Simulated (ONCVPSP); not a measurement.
**An ONCV potential for Ti, from input to tests**

Task: generate the file, and judge it by its errors in other configurations, its logarithmic derivatives, its ghosts and its cutoff.

The numbers are computed with ONCVPSP 4.0.1.1 (patched build) (PBE, scalar-relativistic, spin-unpolarised reference atom).

## (1) Settings

Typed settings, in words:

| Property | Result |
| --- | --- |
| element | titanium (Ti, Z = 22) |
| type | optimised norm-conserving Vanderbilt (ONCV) |
| frozen core | [Ne] |
| valence charge | 12 |
| reference configuration | 3s2 3p6 3d2 4s2 |
| partial waves | 3s+4s: rc 1.90 bohr, ncon 4, nbas 8, qcut 7.7 1/bohr, 2 projectors; 3p: rc 1.65 bohr, ncon 4, nbas 8, qcut 8.8 1/bohr, 2 projectors, debl 0.9 Ha; 3d: rc 1.30 bohr, ncon 4, nbas 7, qcut 7.1 1/bohr, 1 projector |
| local potential | polynomial inside 0.95 bohr (lpopt 3, dvloc0 0 Ha) |
| core correction | not asked for |

An earlier all-electron run gives the scale for the radii.

All-electron outer shells of the reference configuration (PBE, scalar-relativistic, ld1.x):

```json
{"shell": "2p", "level (eV)": "-444.26", "outermost node (bohr)": "–", "outermost maximum (bohr)": "0.22"}
{"shell": "3s", "level (eV)": "-62.63", "outermost node (bohr)": "0.40", "outermost maximum (bohr)": "0.87"}
{"shell": "3p", "level (eV)": "-38.86", "outermost node (bohr)": "0.37", "outermost maximum (bohr)": "0.90"}
{"shell": "4s", "level (eV)": "-4.47", "outermost node (bohr)": "1.24", "outermost maximum (bohr)": "2.92"}
{"shell": "3d", "level (eV)": "-4.26", "outermost node (bohr)": "–", "outermost maximum (bohr)": "0.98"}
{"shell": "4p", "level (eV)": "-1.47", "outermost node (bohr)": "1.39", "outermost maximum (bohr)": "3.80"}
```

## (2) The generation run

Ti.dat reads:

```
# ATOM AND REFERENCE CONFIGURATION
# atsym  z   nc   nv     iexc    psfile
  Ti 22.00    3    4        4      upf
#
#   n    l    f
    1    0    2.00
    2    0    2.00
    2    1    6.00
    3    0    2.00
    3    1    6.00
    3    2    2.00
    4    0    2.00
#
# PSEUDOPOTENTIAL AND OPTIMIZATION
# lmax
    2
#
#   l,   rc,      ep,       ncon, nbas, qcut
    0    1.90    0.00    4    8    7.70
    1    1.65    0.00    4    8    8.80
    2    1.30    0.00    4    7    7.10
#
# LOCAL POTENTIAL
# lloc, lpopt,  rc(5),   dvloc0
    4    3    0.95    0.00
#
# VANDERBILT-KLEINMAN-BYLANDER PROJECTORs
# l, nproj, debl
    0    2    1.50
    1    2    0.90
    2    1    2.40
#
# MODEL CORE CHARGE
# icmod, fcfact, rcfact
    0    0.00    0.00
#
# LOG DERIVATIVE ANALYSIS
# epsh1, epsh2, depsh
   -4.00    5.00    0.02
#
# OUTPUT GRID
# rlmax, drl
    6.00    0.01
#
# TEST CONFIGURATIONS
# ncnf
    4
# nvcnf
#   n    l    f
    4
    3    0    2.00
    3    1    6.00
    3    2    2.00
    4    0    1.00
#
    4
    3    0    2.00
    3    1    6.00
    3    2    2.00
    4    0    0.00
#
    4
    3    0    2.00
    3    1    6.00
    3    2    1.00
    4    0    0.00
#
    4
    3    0    2.00
    3    1    6.00
    3    2    0.00
    4    0    0.00
#
```

Run with:

```console
oncvpsp.x < Ti.dat > Ti.out
```

The output, Ti.out (without the consistency checks and plot data):

```text
ONCVPSP  (Optimized Norm-Conservinng Vanderbilt PSeudopotential)
scalar-relativistic version 4.0.1.1, modified

#   n    l    f        energy (Ha)
    1    0    2.00    -1.7892815E+02
    2    0    2.00    -1.9732061E+01
    2    1    6.00    -1.6326222E+01
    3    0    2.00    -2.3017400E+00
    3    1    6.00    -1.4281096E+00
    3    2    2.00    -1.5651097E-01
    4    0    2.00    -1.6415853E-01

Reference configufation results
  iterations    22
  all-electron total energy (Ha)   -8.53564434D+02

Begin loop to  construct optimized pseudo wave functions
and semi-local pseudopoentials for all angular momenta

Calculating optimized projector #   1

 for l=   0

    Fraction of norm inside rc  0.975874
    Optimizing pswf for qcut=   7.70 a_B^-1,  ecut=  29.64 Ha
    Residual kinetic energy error=  1.56D-08 Ha

    Energy error per electron        Cutoff
         Ha          eV             Ha
         0.01000     0.27211        5.60
         0.00100     0.02721       13.95
         0.00010     0.00272       18.81
         0.00001     0.00027       22.41

Calculating optimized projector #   2

 for l=   0

    Fraction of norm inside rc  0.073976
    Optimizing pswf for qcut=   7.70 a_B^-1,  ecut=  29.64 Ha
    Residual kinetic energy error=  5.05D-08 Ha

    Energy error per electron        Cutoff
         Ha          eV             Ha
         0.01000     0.27211        4.22
         0.00100     0.02721       11.38
         0.00010     0.00272       18.09
         0.00001     0.00027       22.45

WARNING wellstate: negative energy specified for n= 4 l=  1
WARNING scattering state with energy  0.25000000
WARNING will be used for the first projector

   Wellstate for l =  1  n =  4
     eigenvalue =   0.2500
     asymptotic potential =   0.7500
     half-point radius =  3.5102

Calculating optimized projector #   1

 for l=   1

    Fraction of norm inside rc  0.895696
    Optimizing pswf for qcut=   8.81 a_B^-1,  ecut=  38.80 Ha
    Residual kinetic energy error=  1.62D-08 Ha

    Energy error per electron        Cutoff
         Ha          eV             Ha
         0.01000     0.27211       15.80
         0.00100     0.02721       21.03
         0.00010     0.00272       25.68
         0.00001     0.00027       29.74

Calculating optimized projector #   2

 for l=   1

    Fraction of norm inside rc  0.084852
    Optimizing pswf for qcut=   8.81 a_B^-1,  ecut=  38.80 Ha
    Residual kinetic energy error=  1.06D-08 Ha

    Energy error per electron        Cutoff
         Ha          eV             Ha
         0.01000     0.27211       12.83
         0.00100     0.02721       18.22
         0.00010     0.00272       22.88
         0.00001     0.00027       27.00

Calculating optimized projector #   1

 for l=   2

    Fraction of norm inside rc  0.464499
    Optimizing pswf for qcut=   7.09 a_B^-1,  ecut=  25.11 Ha
    Residual kinetic energy error=  3.03D-02 Ha

    Energy error per electron        Cutoff
         Ha          eV             Ha
         0.01000     0.27211       44.41
         0.00100     0.02721       94.68
         0.00010     0.00272      110.41
         0.00001     0.00027      163.09

Construct Vanderbilt / Kleinmman-Bylander projectors

B matrix Hermiticity error, ll=   0
   1   2    1.3254E-04

  Orthonormal projector coefficients  7.9631E+00  1.4875E+00

B matrix Hermiticity error, ll=   1
   1   2    1.3825E-04

  Orthonormal projector coefficients  3.7034E+00  7.0000E-01

Pseudoatom total energy  -58.329066

Diagnostic tests using Vanderbilt-Kleinman-Bylander pseudopotentials
  1 or more projectors used as specified by nproj input data

   l    rcore       rmatch      e in        delta e   norm test  slope test

   0   1.9042361   1.9620528  -2.3017400   0.0000015   1.0001204   1.0001060
   0   1.9042361   1.9620528  -0.1641585   0.0000012   1.0000169   1.0000131

   1   1.6594617   1.7098465  -1.4281096  -0.0000008   1.0000934   1.0001004
   1   1.6594617   1.7098465   0.2500000   0.0000132   1.0001868   1.0001868

   2   1.3063153   1.3459778  -0.1565110   0.0000047   1.0000056   1.0000023

 Testing for bound ghosts
   n   l    E NL Schr. Eq   E Basis Diag.   E Cutoff

   1   0       -2.301739       -2.301738     73.03
   2   0       -0.164157       -0.125757     73.03

   2   1       -1.428110       -1.428093    110.27

   3   2       -0.156506       -0.132078    107.46

 Testing for highly-localized positive-energy ghosts
       l    <radius>/rc     E Basis Diag.   E Cutoff

Test configuration 0

   n   l     f        eae           eps        diff
   1   0  2.0000 -178.92814636
   2   0  2.0000  -19.73206107
   2   1  6.0000  -16.32622220
   3   0  2.0000   -2.30174004   -2.30173851    1.53D-06
   3   1  6.0000   -1.42810959   -1.42811038   -7.84D-07
   3   2  2.0000   -0.15651097   -0.15650632    4.66D-06
   4   0  2.0000   -0.16415853   -0.16415735    1.18D-06

    Total energies and differences
      AE_ref= -8.53564434D+02  AE_tst= -8.53564434D+02  dif=  0.00D+00
      PS_ref= -5.83290664D+01  PS_tst= -5.83290664D+01  dif= -3.34D-13
      PSP excitation error=  3.34D-13

Test configuration 1

   n   l     f        eae           eps        diff
   1   0  2.0000 -179.19977875
   2   0  2.0000  -19.99822907
   2   1  6.0000  -16.59286259
   3   0  2.0000   -2.56945398   -2.56975584   -3.02D-04
   3   1  6.0000   -1.69605428   -1.69627725   -2.23D-04
   3   2  2.0000   -0.41776036   -0.41789479   -1.34D-04
   4   0  1.0000   -0.38038938   -0.38038338    6.00D-06

    Total energies and differences
      AE_ref= -8.53564434D+02  AE_tst= -8.53294436D+02  dif=  2.70D-01
      PS_ref= -5.83290664D+01  PS_tst= -5.80590523D+01  dif=  2.70D-01
      PSP excitation error= -1.58D-05

Test configuration 2

   n   l     f        eae           eps        diff
   1   0  2.0000 -179.52514372
   2   0  2.0000  -20.31618171
   2   1  6.0000  -16.91144416
   3   0  2.0000   -2.88664728   -2.88760521   -9.58D-04
   3   1  6.0000   -2.01257144   -2.01324548   -6.74D-04
   3   2  2.0000   -0.72322626   -0.72362253   -3.96D-04

    Total energies and differences
      AE_ref= -8.53564434D+02  AE_tst= -8.52795674D+02  dif=  7.69D-01
      PS_ref= -5.83290664D+01  PS_tst= -5.75602532D+01  dif=  7.69D-01
      PSP excitation error= -5.34D-05

Test configuration 3

   n   l     f        eae           eps        diff
   1   0  2.0000 -180.15988853
   2   0  2.0000  -20.98142276
   2   1  6.0000  -17.57409133
   3   0  2.0000   -3.49278910   -3.49480811   -2.02D-03
   3   1  6.0000   -2.60632768   -2.60578366    5.44D-04
   3   2  1.0000   -1.27486526   -1.27220206    2.66D-03

    Total energies and differences
      AE_ref= -8.53564434D+02  AE_tst= -8.51805360D+02  dif=  1.76D+00
      PS_ref= -5.83290664D+01  PS_tst= -5.65706243D+01  dif=  1.76D+00
      PSP excitation error=  6.32D-04

Test configuration 4

psatom: WARNING lschvkbb convergence error n,l,iter=   3   2   3
ea(ii),et,emin,emax -1.565063E-01 -1.721569E-01 -1.721569E-01 -1.721569E-01
run_config: WARNING for fully non-local PS atom, stg. 1
 WARNING no output for configuration 5
```

Wall time 3.8 s (1 thread of Neoverse-N1, shared host).

The projector energies used in the p channel were -1.428, 0.250 Ha; the program set a typed value aside.

Partial waves on a coarse radial grid (AE all-electron, PS pseudo):

| r (bohr) | 3p AE | 3p PS |
| --- | --- | --- |
| 0.095 | -0.3792 | 0.0327 |
| 0.190 | -0.5211 | 0.1258 |
| 0.285 | -0.3089 | 0.2654 |
| 0.380 | 0.0429 | 0.4317 |
| 0.475 | 0.3898 | 0.6027 |
| 0.570 | 0.6686 | 0.7580 |
| 0.665 | 0.8634 | 0.8822 |
| 0.760 | 0.9788 | 0.9665 |
| 0.855 | 1.0285 | 1.0088 |
| 0.950 | 1.0288 | 1.0123 |
| 1.045 | 0.9947 | 0.9842 |
| 1.140 | 0.9384 | 0.9328 |
| 1.235 | 0.8693 | 0.8668 |
| 1.330 | 0.7941 | 0.7932 |
| 1.425 | 0.7176 | 0.7173 |
| 1.520 | 0.6429 | 0.6428 |
| 1.615 | 0.5721 | 0.5720 |
| 1.710 | 0.5062 | 0.5061 |
| 1.805 | 0.4459 | 0.4458 |
| 1.900 | 0.3913 | 0.3912 |
| 1.995 | 0.3423 | 0.3423 |
| 2.090 | 0.2987 | 0.2987 |
| 2.185 | 0.2601 | 0.2600 |
| 2.280 | 0.2261 | 0.2260 |
| 2.375 | 0.1962 | 0.1962 |
| 2.470 | 0.1701 | 0.1700 |

## (3) Transferability, from the output's test configurations

1 test gave no usable energy difference (3s2 3p6 3d0 4s0).

Excitation and ionisation energies from 3s2 3p6 3d2 4s2, with the error of the potential.

```csv
valence configuration,charge,ΔE all-electron (eV),error AE − PS (meV)
3s2 3p6 3d2 4s1,+1,7.347,-0.4
3s2 3p6 3d2 4s0,+2,20.919,-1.5
3s2 3p6 3d1 4s0,+3,47.867,+17
```

## (4) Scattering by logarithmic derivatives

Taken from the files of the generation run. The phase is arctan(r·R′/R) of the radial function R, unwrapped, with energies in Ha. A pole is an energy at which the radial function vanishes at the test radius. The pseudo phase is shifted by a multiple of π to meet the all-electron one at the reference energy. Levels narrower than the energy grid can be missing from the poles. The last column is the largest difference on the grid between −0.5 and +0.5 Ha.

| channel | radius (bohr) | reference (Ha) | poles AE | poles PS | window around the reference with phases within 0.05 rad (Ha) | largest difference near zero (rad) |
| --- | --- | --- | --- | --- | --- | --- |
| s | 1.93 | -0.16 | -2.14, 3.80 | -2.14, 3.70 | the whole range | 0.000 |
| p | 1.68 | -1.43 | -0.90 | -0.90 | the whole range | 0.000 |
| d | 1.32 | -0.16 | 1.55 | 1.65 | below 2.7 | 0.002 |

Phases (rad) along the scan:

| E (Ha) | d AE | d PS | p AE | p PS |
| --- | --- | --- | --- | --- |
| -3.98 | 1.174 | 1.177 | 1.233 | 1.233 |
| -3.50 | 1.129 | 1.133 | 1.178 | 1.178 |
| -3.02 | 1.069 | 1.074 | 1.084 | 1.084 |
| -2.54 | 0.981 | 0.988 | 0.878 | 0.878 |
| -2.06 | 0.843 | 0.852 | 0.182 | 0.182 |
| -1.58 | 0.601 | 0.613 | -1.079 | -1.079 |
| -1.10 | 0.153 | 0.165 | -1.490 | -1.490 |
| -0.62 | -0.488 | -0.484 | -1.656 | -1.656 |
| -0.14 | -0.982 | -0.982 | -1.772 | -1.772 |
| 0.34 | -1.256 | -1.253 | -1.889 | -1.889 |
| 0.82 | -1.416 | -1.410 | -2.050 | -2.050 |
| 1.30 | -1.525 | -1.513 | -2.338 | -2.338 |
| 1.78 | -1.610 | -1.590 | -2.935 | -2.936 |
| 2.26 | -1.686 | -1.654 | -3.709 | -3.710 |
| 2.74 | -1.764 | -1.714 | -4.143 | -4.144 |
| 3.22 | -1.855 | -1.774 | -4.349 | -4.350 |
| 3.70 | -1.978 | -1.841 | -4.463 | -4.464 |
| 4.18 | -2.167 | -1.922 | -4.536 | -4.537 |
| 4.66 | -2.503 | -2.029 | -4.587 | -4.589 |

## (5) Plane-wave cutoff and ghosts

Read off the output, the cutoffs (Ha) at which the residual kinetic energy of the hardest occupied pseudo-wave falls to 1 and 0.1 mHa per electron: 95 Ha and 110 Ha.

The program's own ghost test: no bound ghost flagged; no localised positive-energy state flagged.

Cutoff (Ha) at which the first wave of each channel reaches a given error (Ha per electron):

| error | s | p | d |
| --- | --- | --- | --- |
| 1.0e-02 | 5.6 | 15.8 | 44.4 |
| 3.2e-03 | 7.9 | 18.5 | 82.9 |
| 1.0e-03 | 13.9 | 21.0 | 94.7 |
| 3.2e-04 | 16.7 | 23.4 | 102.5 |
| 1.0e-04 | 18.8 | 25.7 | 110.4 |
| 3.2e-05 | 20.8 | 27.8 | 137.5 |
| 1.0e-05 | 22.4 | 29.7 | 163.1 |

## (6) What came out

| quantity | value |
| --- | --- |
| cutoffs for 1 and 0.1 mHa per electron, occupied waves | 95 Ha and 110 Ha |
| bound ghosts | none found |
| GHOST(+) flags | none at low energy |
| largest test error (AE − PS) | +17 meV, for 3s2 3p6 3d1 4s0 (1 test unsolved) |
| largest phase difference near zero energy, channels read | 0.002 rad |
| projector energies reset by the program | p: -1.428, 0.250 Ha |

By total energies transferability is good where solved: the largest error is 17 meV on 47.9 eV, for 3s2 3p6 3d1 4s0. Of the tests 1 gave no usable energy difference, which is a warning in itself. The potential is very hard: the looser tolerance needs 95 Ha. At the looser tolerance the 3d wave is the slowest; 3p needs 21 Ha. The program's ghost test flags no bound state. Near zero energy the phases of the channels with partial waves agree within 0.002 rad. All of this concerns the isolated atom, not yet a solid.
